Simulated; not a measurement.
# Pt3F2: a trial structure relaxed, part 3 of 3

Where does Pt3F2 go from the start given, Mg3P2 type (Pn-3m, No. 224)?

DFT PBE, scalar-relativistic, plane waves, PAW.

### Step 4. The relaxation

input.yaml reads:

```yaml
crystal:
  lattice:
    - [5.5821669895, 0.0, 0.0]
    - [0.0, 5.5821669895, 0.0]
    - [0.0, 0.0, 5.5821669895]
  atoms:
    - { symbol: Pt, position: [0.0, 0.5, 0.5] }
    - { symbol: Pt, position: [0.0, 0.5, 0.0] }
    - { symbol: Pt, position: [0.5, 0.0, 0.5] }
    - { symbol: Pt, position: [0.0, 0.0, 0.5] }
    - { symbol: Pt, position: [0.5, 0.0, 0.0] }
    - { symbol: Pt, position: [0.5, 0.5, 0.0] }
    - { symbol: F, position: [0.25, 0.25, 0.25] }
    - { symbol: F, position: [0.25, 0.75, 0.75] }
    - { symbol: F, position: [0.75, 0.75, 0.25] }
    - { symbol: F, position: [0.75, 0.25, 0.75] }
basis:
  ecutwfc: 420
kpoints:
  mp_grid: { grid: [8, 8, 8] }
hamiltonian:
  xc: pbe
scf:
  occupations: { method: gaussian, width: 0.1 }
output:
  forces: true
  stress: true
  eigenvalues: true
relax:
  adjacent_minimum: "off"
  f_tol: 0.01
  max_steps: 80
  cell: { stress_tol: 0.05 }
```

Run with:

```bash
> dft run input.yaml --threads 1 --pin off --max-ram 2560MiB --backend cpu --events-out ev --progress --plain --runs-dir out
```

The program printed:

```text
Warning: RAYON_NUM_THREADS=1 ignored (pool sized by the plan → 1); use --threads N
Engine: dft, aarch64-unknown-linux-gnu
Pseudopotentials: kind: paw
Pseudopotential: Pt, paw, valence charge 18, recommended cutoff 420 eV (normal), Pt.paw
Pseudopotential: F, paw, valence charge 7, recommended cutoff 420 eV (normal), F.paw
Functional definition: PBE
  parameter kappa = 0.804
  parameter beta = 0.06672455060314922
  exchange = pbe_x(kappa = kappa, mu = beta*pi^2/3)
  correlation = pbe_c(beta = beta)
Crystal: 10 atoms, lattice volume = 173.944 Å³
Basis set: ecut = 420 eV, 3407 PW (Γ), exchange–correlation on 80×80×80 points (8 copies of the dense FFT grid, shifted against one another)
Bands: 82, of which v1, the nominal top of the filled ones, is band 68 counted from 1 (67 counted from 0)
Symmetry: 48 space group operations
Space group: Pn-3m (ITA 224), of the structure as read, at distance tolerance 5.6e-5 Å
k-points: 35 of 512
Non-local potential: Pt, projectors of the file, l = 0: 3, l = 1: 2, l = 2: 2, l = 3: 1
Non-local potential: F, projectors of the file, l = 0: 2, l = 1: 2, l = 2: 1
PAW form: soft (Blöchl's): semilocal exchange-correlation on the pseudo side does not see the compensation charge
PAW one-centre angular grid: Pt, 590 points (default); XC on 64 Gauss nodes
PAW one-centre angular grid: F, 110 points (default); XC on 64 Gauss nodes
Initial density: superposition of atomic densities (neutral atoms: chi_scale 0, normalization atom), corrected by the library's trained network
Initial wavefunctions: pseudopotential atomic-orbital guess
Functional: x = pbe(κ = 0.804, μ = 0.2195149727645171), c = pbe(β = 0.06672455060314922)
SCF iter   1: F=—  HF=-78353.144133 eV  |F-HF|=—  |Δ(HF+E_count)|=         —  Δρ=8.84e-3  dr2=2.51e-2  ethr=1.77e-3  ⟨swp⟩=5.7  Hψ=9671  notcnv=0  defer=54
preconditioner: auto → LDOS  [metal: Δε(μ)=0.001 eV  Ē_g=8.795 eV  σ=0.100 eV  W_gap=0.00  n_scr=56 (ndim 8)  ℏωp=26.4 eV  f_vac=0.106  D(μ)=25.18/eV (n_scr^D=388)  β→1.0]
SCF iter   2: F=—  HF=-78353.147383 eV  |F-HF|=—  |Δ(HF+E_count)|=   3.25e-3  Δρ=1.38e-3  dr2=8.65e-4  ethr=1.85e-5  ⟨swp⟩=2.0  Hψ=4342  notcnv=0  defer=69
SCF iter   3: F=—  HF=-78353.147260 eV  |F-HF|=—  |Δ(HF+E_count)|=   1.23e-4  Δρ=2.81e-4  dr2=9.20e-5  ethr=6.36e-7  ⟨swp⟩=2.0  Hψ=4204  notcnv=0  defer=69
SCF iter   4: F=—  HF=-78353.147057 eV  |F-HF|=—  |Δ(HF+E_count)|=   2.03e-4  Δρ=9.65e-5  dr2=1.29e-5  ethr=6.77e-8  ⟨swp⟩=2.8  Hψ=5558  notcnv=0  defer=69
SCF iter   5: F=—  HF=-78353.147061 eV  |F-HF|=—  |Δ(HF+E_count)|=   4.10e-6  Δρ=3.13e-5  dr2=2.15e-6  ethr=9.51e-9  ⟨swp⟩=2.0  Hψ=3696  notcnv=0  defer=69
SCF iter   6: F=—  HF=-78353.147061 eV  |F-HF|=—  |Δ(HF+E_count)|=   3.53e-7  Δρ=1.86e-5  dr2=5.50e-7  ethr=1.58e-9  ⟨swp⟩=2.0  Hψ=3708  notcnv=0  defer=69
SCF iter   7: F=—  HF=-78353.147061 eV  |F-HF|=—  |Δ(HF+E_count)|=   7.01e-8  Δρ=8.82e-6  dr2=1.52e-7  ethr=4.04e-10  ⟨swp⟩=2.0  Hψ=2902  notcnv=0  defer=69
SCF iter   8: F=-78353.147061 eV  HF=-78353.147061 eV  |F-HF|=4.48e-9  |Δ(HF+E_count)|=   2.84e-8  Δρ=2.40e-6  dr2=9.67e-9  ethr=7.35e-11  ⟨swp⟩=8.9  Hψ=10048  notcnv=0
SCF 1 converged in 8 iterations: F = -78353.147061 eV  dr2 = 9.67e-9
relax step   1: F+E_penalty+E_count = -78353.14706127 eV  Δ(F+E_penalty+E_count) = +0.000e0 eV  max|allowed force component| = 2.015e-17 eV/Å  Δτ_max = 0.0000 Å  P = +0.141 GPa  Ω = 173.944 Å³  (8 SCF iters, dr2 threshold 1.00e-7 eV, accepted)
Crystal: 10 atoms, lattice volume = 174.301 Å³
Initial density: handed on by an earlier stage of this run
Initial wavefunctions: those handed on with the density
iter 1 solved again at ethr=2.17e-7 eV; its pass at ethr=3.10e-3 eV (dr2=2.95e-4 eV) is discarded
SCF iter   1: F=—  HF=-78353.146717 eV  |F-HF|=—  |Δ(HF+E_count)|=         —  Δρ=3.60e-4  dr2=2.78e-4  ethr=2.17e-7  ⟨swp⟩=2.1  Hψ=10510  notcnv=0
preconditioner: auto → LDOS  [metal: Δε(μ)=0.003 eV  Ē_g=8.782 eV  σ=0.100 eV  W_gap=0.02  n_scr=56 (ndim 8)  ℏωp=26.4 eV  f_vac=0.102  D(μ)=25.74/eV (n_scr^D=436)  β→1.0]
SCF iter   2: F=—  HF=-78353.146684 eV  |F-HF|=—  |Δ(HF+E_count)|=   3.27e-5  Δρ=2.78e-4  dr2=1.46e-4  ethr=2.05e-7  ⟨swp⟩=1.0  Hψ=2870  notcnv=0
SCF iter   3: F=—  HF=-78353.146667 eV  |F-HF|=—  |Δ(HF+E_count)|=   1.73e-5  Δρ=1.27e-4  dr2=2.74e-5  ethr=1.08e-7  ⟨swp⟩=1.0  Hψ=2870  notcnv=0
SCF iter   4: F=—  HF=-78353.146453 eV  |F-HF|=—  |Δ(HF+E_count)|=   2.14e-4  Δρ=4.37e-5  dr2=3.00e-6  ethr=2.01e-8  ⟨swp⟩=2.3  Hψ=4452  notcnv=0
SCF iter   5: F=—  HF=-78353.146452 eV  |F-HF|=—  |Δ(HF+E_count)|=   6.71e-7  Δρ=6.82e-6  dr2=8.10e-8  ethr=2.21e-9  ⟨swp⟩=2.7  Hψ=4929  notcnv=0
SCF iter   6: F=-78353.146452 eV  HF=-78353.146452 eV  |F-HF|=4.80e-10  |Δ(HF+E_count)|=   2.43e-8  Δρ=1.87e-6  dr2=3.65e-9  ethr=3.64e-11  ⟨swp⟩=4.0  Hψ=9028  notcnv=0
SCF 2 converged in 6 iterations: F = -78353.146452 eV  dr2 = 3.65e-9
relax step   2: F+E_penalty+E_count = -78353.14645214 eV  Δ(F+E_penalty+E_count) = +6.091e-4 eV  max|allowed force component| = 2.651e-17 eV/Å  Δτ_max = 0.0000 Å  P = -0.071 GPa  Ω = 174.301 Å³  energy of the carried Pulay correction = -6.868e-4 eV  (6 SCF iters, dr2 threshold 4.95e-8 eV, accepted)
Crystal: 10 atoms, lattice volume = 174.181 Å³
iter 1 solved again at ethr=2.38e-8 eV; its pass at ethr=3.10e-3 eV (dr2=3.23e-5 eV) is discarded
SCF iter   1: F=—  HF=-78353.146916 eV  |F-HF|=—  |Δ(HF+E_count)|=         —  Δρ=1.19e-4  dr2=3.05e-5  ethr=2.38e-8  ⟨swp⟩=2.1  Hψ=10509  notcnv=0
preconditioner: auto → LDOS  [metal: Δε(μ)=0.003 eV  Ē_g=8.784 eV  σ=0.100 eV  W_gap=0.02  n_scr=56 (ndim 8)  ℏωp=26.4 eV  f_vac=0.102  D(μ)=25.63/eV (n_scr^D=436)  β→1.0]
SCF iter   2: F=—  HF=-78353.146713 eV  |F-HF|=—  |Δ(HF+E_count)|=   2.03e-4  Δρ=9.19e-5  dr2=1.61e-5  ethr=2.24e-8  ⟨swp⟩=1.0  Hψ=2870  notcnv=0
SCF iter   3: F=—  HF=-78353.146708 eV  |F-HF|=—  |Δ(HF+E_count)|=   4.67e-6  Δρ=4.43e-5  dr2=3.21e-6  ethr=1.18e-8  ⟨swp⟩=1.0  Hψ=2870  notcnv=0
SCF iter   4: F=—  HF=-78353.146708 eV  |F-HF|=—  |Δ(HF+E_count)|=   1.37e-7  Δρ=1.49e-5  dr2=3.45e-7  ethr=2.36e-9  ⟨swp⟩=2.5  Hψ=4580  notcnv=0
SCF iter   5: F=-78353.146708 eV  HF=-78353.146708 eV  |F-HF|=1.16e-9  |Δ(HF+E_count)|=   7.37e-8  Δρ=2.30e-6  dr2=9.43e-9  ethr=9.17e-12  ⟨swp⟩=3.0  Hψ=11631  notcnv=0
SCF 3 converged in 5 iterations: F = -78353.146708 eV  dr2 = 9.43e-9
relax step   3: F+E_penalty+E_count = -78353.14670822 eV  Δ(F+E_penalty+E_count) = -2.561e-4 eV  max|allowed force component| = 2.429e-17 eV/Å  Δτ_max = 0.0000 Å  P = -0.000 GPa  Ω = 174.181 Å³  energy of the carried Pulay correction = -4.572e-4 eV  (5 SCF iters, dr2 threshold 1.25e-8 eV, accepted)
Initial wavefunctions: pseudopotential atomic-orbital guess (no wavefunctions were taken with the density)
iter 1 solved again at ethr=1.31e-7 eV; its pass at ethr=3.10e-3 eV (dr2=1.78e-4 eV) is discarded
SCF iter   1: F=—  HF=-78353.147423 eV  |F-HF|=—  |Δ(HF+E_count)|=         —  Δρ=1.06e-5  dr2=3.17e-8  ethr=1.31e-7  ⟨swp⟩=4.0  Hψ=17314  notcnv=0
eigensolver tolerance schedule: the retry pair's looser diagonalisation over-reported the residual by 5632.31 of it (diagonalisation noise at 0.31 of the residual, at the tolerance the schedule requests for it); recorded, not acted on — ethr = c·dr2/N_el stays at c = 1.0e-1
preconditioner: auto → LDOS  [metal: Δε(μ)=0.003 eV  Ē_g=8.785 eV  σ=0.100 eV  W_gap=0.02  n_scr=56 (ndim 8)  ℏωp=26.4 eV  f_vac=0.102  D(μ)=25.65/eV (n_scr^D=436)  β→1.0]
SCF iter   2: F=—  HF=-78353.147217 eV  |F-HF|=—  |Δ(HF+E_count)|=   2.06e-4  Δρ=4.17e-6  dr2=1.78e-8  ethr=2.33e-11  ⟨swp⟩=3.0  Hψ=6646  notcnv=0
SCF iter   3: F=—  HF=-78353.147217 eV  |F-HF|=—  |Δ(HF+E_count)|=   1.82e-9  Δρ=1.79e-6  dr2=5.85e-9  ethr=1.31e-11  ⟨swp⟩=1.3  Hψ=2888  notcnv=0
SCF iter   4: F=—  HF=-78353.147217 eV  |F-HF|=—  |Δ(HF+E_count)|=  3.93e-10  Δρ=1.34e-6  dr2=2.78e-9  ethr=4.30e-12  ⟨swp⟩=1.0  Hψ=2870  notcnv=0
SCF iter   5: F=—  HF=-78353.147217 eV  |F-HF|=—  |Δ(HF+E_count)|=  4.22e-10  Δρ=5.87e-7  dr2=5.91e-10  ethr=2.05e-12  ⟨swp⟩=1.0  Hψ=2870  notcnv=0
SCF iter   6: F=-78353.147217 eV  HF=-78353.147217 eV  |F-HF|=4.37e-11  |Δ(HF+E_count)|=  4.37e-11  Δρ=1.36e-7  dr2=3.14e-11  ethr=1.00e-12  ⟨swp⟩=3.1  Hψ=9729  notcnv=0
SCF 4 converged in 6 iterations: F = -78353.147217 eV  dr2 = 3.14e-11
relax step   4: F+E_penalty+E_count = -78353.14721749 eV  Δ(F+E_penalty+E_count) = -5.093e-4 eV  max|allowed force component| = 2.440e-17 eV/Å  Δτ_max = 0.0000 Å  P = +0.005 GPa  Ω = 174.181 Å³  stress off target by 4.60e-3 GPa  SCF on the basis re-selected at this cell (its energy is not comparable with the rows above)  (6 SCF iters)
basis re-selected at this cell: Δ(F+E_penalty+E_count) = -5.093e-4 eV, ΔP = +0.005 GPa vs the last step (what re-selecting the basis moved, of the pressure what is left beyond the Pulay correction that the steps carried, after the strain that the cell walked since its last selection, with what the two solves' SCF thresholds leave and, on support functions, any second-order correction that the steps lacked; it is no measure of the basis error at this ecutwfc). This SCF's stress stands 4.60e-3 GPa from its target on what of the cell is left free (relax.cell.stress_tol is 5.00e-2 GPa) and its largest allowed force component is 2.44e-17 eV/Å (relax.f_tol is 1.00e-2 eV/Å): within both
SCF converged after 6 iterations
Free energy (F): -78353.147217 eV
Harris-Foulkes:  -78353.147217 eV  (|F-HF|=4.37e-11)
Internal energy: -78353.018977 eV  (E = F + TS)
E sigma→0 (E₀):  -78353.083097 eV
Entropy (-TS):   -0.128240 eV (-12.824 meV/atom)
Fermi energy:    11.221929 eV
--- Per-component energies (eV) ---
  E_band       = -1916.426471
  E_kinetic    = 4637.731756
  E_local      = -15851.783008  (includes V_loc(G=0)·N_el)
  E_nonlocal   = 1511.101477
  E_hartree    = 5990.740508
  E_xc         = -1870.183644
  E_vxc        = -2199.121963  (∫ρ·V_xc dr)
  E_paw        = -57527.540642  (= ΣΔE_a)
  E_vpaw       = -1995.844664  (= ΣTr[D̂ρ^β])
  E_aug_tail   = 0.008963  (compensation charges beyond the density's cutoff)
  E_ewald      = -15243.094387
  E_smearing   = -0.128240  (= −TS)
  E_closure    = -0.000000  (closes the sum)
  Σ components = -78353.147217   (vs F -78353.147217, Δ=0.00e0)
--- Forces (eV/Å), atoms counted from 1 ---
  atom   1  Pt     0.00000000    -0.00000000    -0.00000000
  atom   2  Pt    -0.00000000     0.00000000     0.00000000
  atom   3  Pt     0.00000000    -0.00000000    -0.00000000
  atom   4  Pt    -0.00000000     0.00000000     0.00000000
  atom   5  Pt    -0.00000000     0.00000000     0.00000000
  atom   6  Pt     0.00000000    -0.00000000    -0.00000000
  atom   7  F      0.00000000     0.00000000     0.00000000
  atom   8  F      0.00000000     0.00000000     0.00000000
  atom   9  F      0.00000000     0.00000000     0.00000000
  atom  10  F      0.00000000     0.00000000     0.00000000
  max |Σ_I F_I| component: 3.76e-18 eV/Å
--- Stress (GPa, compression-positive) ---
        0.004601      -0.000000      -0.000000
       -0.000000       0.004601       0.000000
       -0.000000       0.000000       0.004601
  P = ⅓ Tr σ = 0.0046 GPa (0.046 kbar)
--- Band table (eV; the first three rows and the last of 35) ---
  k-point 0: bands = ["-86.0518", "-86.0466", "-86.0466", "-86.0364", "-86.0364", "-86.0314", "-40.5195", "-40.5195", "-40.5195", "-40.5180", "-40.5180", "-40.5180", "-40.2885", "-40.2885", "-40.2885", "-40.2873", "-40.2873", "-40.2873", "-40.0941", "-40.0941", "-40.0941", "-40.0936", "-40.0936", "-40.0936", "-12.4740", "-12.3903", "-12.3903", "-12.3903", "3.8581", "3.8581", "4.7018", "4.7018", "4.7018", "5.2475", "5.2475", "5.2475", "5.4563", "6.2665", "6.2665", "6.2665", "6.6614", "7.0655", "7.0655", "7.2286", "8.1452", "8.1452", "8.1452", "8.8349", "8.8349", "9.3041", "10.1950", "10.1950", "10.1950", "10.2632", "10.2632", "10.2632", "10.5155", "10.5155", "10.5155", "10.5820", "10.5820", "10.7302", "10.9556", "10.9556", "10.9556", "11.2767", "11.2767", "11.2767", "11.4410", "11.4410", "12.5215", "14.4441", "14.4441", "14.4441", "14.7947", "14.7947", "17.6505", "17.6505", "17.9706", "18.2739", "18.2739", "18.2739"]
  k-point 1: bands = ["-86.0515", "-86.0467", "-86.0462", "-86.0368", "-86.0363", "-86.0317", "-40.5195", "-40.5195", "-40.5180", "-40.5180", "-40.5109", "-40.5093", "-40.2974", "-40.2962", "-40.2885", "-40.2885", "-40.2873", "-40.2873", "-40.0942", "-40.0942", "-40.0941", "-40.0937", "-40.0937", "-40.0937", "-12.4707", "-12.3933", "-12.3903", "-12.3903", "3.8723", "3.9184", "4.6262", "4.7236", "4.7236", "5.1989", "5.2325", "5.2325", "5.4794", "6.2271", "6.2573", "6.2573", "6.8206", "7.0957", "7.1603", "7.2618", "8.1260", "8.2071", "8.2071", "8.8493", "8.8838", "9.3568", "10.1078", "10.1078", "10.2009", "10.2177", "10.2177", "10.2217", "10.4625", "10.4868", "10.4868", "10.5722", "10.5737", "10.6684", "10.9973", "11.0139", "11.0139", "11.2357", "11.2357", "11.2816", "11.3469", "11.4536", "12.4032", "13.2419", "14.6356", "14.6356", "14.8074", "15.8095", "16.6510", "17.6348", "18.1708", "18.1757", "18.1757", "19.5796"]
  k-point 2: bands = ["-86.0508", "-86.0471", "-86.0451", "-86.0379", "-86.0359", "-86.0324", "-40.5193", "-40.5193", "-40.5180", "-40.5180", "-40.4861", "-40.4846", "-40.3227", "-40.3215", "-40.2882", "-40.2882", "-40.2873", "-40.2873", "-40.0945", "-40.0945", "-40.0941", "-40.0937", "-40.0937", "-40.0937", "-12.4612", "-12.4021", "-12.3902", "-12.3902", "3.9161", "4.0864", "4.4554", "4.7836", "4.7836", "5.0606", "5.1887", "5.1887", "5.5485", "6.1201", "6.2347", "6.2347", "7.1706", "7.1754", "7.3364", "7.4970", "8.0585", "8.3838", "8.3838", "8.9269", "9.0243", "9.5071", "9.9443", "9.9443", "9.9956", "9.9956", "10.1101", "10.2179", "10.3367", "10.4757", "10.4757", "10.4761", "10.5229", "10.5583", "10.9655", "11.1125", "11.1125", "11.1819", "11.1819", "11.1898", "11.2907", "11.4901", "11.9020", "12.1078", "14.8470", "15.1339", "15.1339", "15.7989", "16.5657", "17.5729", "17.8468", "17.8468", "18.7755", "19.6008"]
  k-point 34: bands = ["-86.0416", "-86.0416", "-86.0416", "-86.0416", "-86.0416", "-86.0416", "-40.4058", "-40.4058", "-40.4058", "-40.4047", "-40.4047", "-40.4047", "-40.4026", "-40.4026", "-40.4026", "-40.4019", "-40.4019", "-40.4019", "-40.0988", "-40.0967", "-40.0936", "-40.0936", "-40.0928", "-40.0928", "-12.4130", "-12.4130", "-12.4130", "-12.3991", "4.5021", "4.5021", "4.5021", "4.8694", "4.8694", "4.8694", "4.9826", "4.9826", "5.9688", "5.9795", "5.9795", "5.9795", "8.7673", "8.7673", "8.7673", "8.8425", "9.2564", "9.2564", "9.2564", "9.3899", "9.3899", "9.3899", "9.4091", "9.4091", "9.4108", "9.4108", "9.4108", "9.8264", "9.8264", "9.8264", "9.8501", "9.9516", "9.9516", "9.9516", "10.2923", "10.2923", "10.2923", "11.1150", "11.1150", "11.2001", "11.2001", "11.2001", "11.3735", "11.3735", "11.3735", "13.1856", "13.1856", "13.1856", "15.5310", "16.0528", "21.1620", "21.1620", "22.6141", "22.6141"]
--- Relaxed structure (3 steps of the walk, 3 accepted, 1 SCFs on fresh bases) ---
  F+E_penalty+E_count = -78353.14721749 eV   max|allowed force component| = 2.440e-17 eV/Å   (the final SCF, on the basis selected at the relaxed cell)
  cell:  # Å, volume = 174.1813 Å³
    - [5.5847089268728585, 3.611118645726068e-35, -4.012354050806741e-35]
    - [3.611118645726068e-35, 5.5847089268728585, 0.0]
    - [-4.012354050806741e-35, 0.0, 5.5847089268728585]
  atoms:
    - { symbol: Pt, position: [-1.2012622911539588e-35, 0.5, 0.5] }
    - { symbol: Pt, position: [-1.2309119961712218e-36, 0.5, 3.34592428740265e-35] }
    - { symbol: Pt, position: [0.5, -1.5992871191129745e-36, 0.5] }
    - { symbol: Pt, position: [2.06649459211227e-37, 1.1338765979329062e-35, 0.5] }
    - { symbol: Pt, position: [0.5, 8.463643068564165e-36, -3.2488888891643344e-35] }
    - { symbol: Pt, position: [0.5, 0.5, 4.887708948300325e-36] }
    - { symbol: F, position: [0.25, 0.25, 0.25] }
    - { symbol: F, position: [0.25, 0.75, 0.75] }
    - { symbol: F, position: [0.75, 0.75, 0.25] }
    - { symbol: F, position: [0.75, 0.25, 0.75] }
```

Wall time 2.1 min (1 thread of Arm Neoverse V1, shared host); peak memory 0.63 GiB.

Step by step:

```
step  energy from step 1 (eV/cell)  largest force component (eV/Å)  pressure (GPa)  volume (Å³)
   1                        0.0000                          0.0000            0.14       173.94
   2                        0.0006                          0.0000           -0.07       174.30
   3                        0.0004                          0.0000            0.00       174.18
   4                       -0.0002                          0.0000            0.00       174.18
```

Step 1 is the start. Step 4 repeats the geometry before it on a plane-wave basis chosen anew for that cell, so its energy need not be comparable with the rows above.

|  | before | after | change |
| --- | --- | --- | --- |
| a (Å) | 5.582 | 5.585 | 0.0 % |
| b (Å) | 5.582 | 5.585 | 0.0 % |
| c (Å) | 5.582 | 5.585 | 0.0 % |
| volume (Å³/atom) | 17.39 | 17.42 | +0.1 % |
| shortest distance (Å) | 2.417 | 2.418 | 0.0 % |
| space group (0.01 Å) | Pn-3m | Pn-3m | same |

Forces and stress were held to the start's 48 operations: a distortion of lower symmetry was not tested.

### Step 5. Results

The summary covers parts 1 to 3. Changes of volume or cell count from the first structure of part 1.

Formation energies count from the elements, computed with the same settings in runs not shown here.

| quantity | value |
| --- | --- |
| cell | a = 5.585 Å, b = 5.585 Å, c = 5.585 Å, α = 90.00°, β = 90.00°, γ = 90.00° |
| space group | Pn-3m (No. 224) |
| volume | 17.42 Å³/atom |
| gap on the mesh | none (metal) |
| formation energy from the elements | +0.740 eV/atom |

In words: The space group stayed Pn-3m, and from the first guess the volume went from 15.34 to 17.42 Å³/atom. The formation energy of +0.74 eV/atom is positive, so the elements lie lower than this structure; another structure of the compound can lie lower. Spin-orbit coupling is left out for Pt.
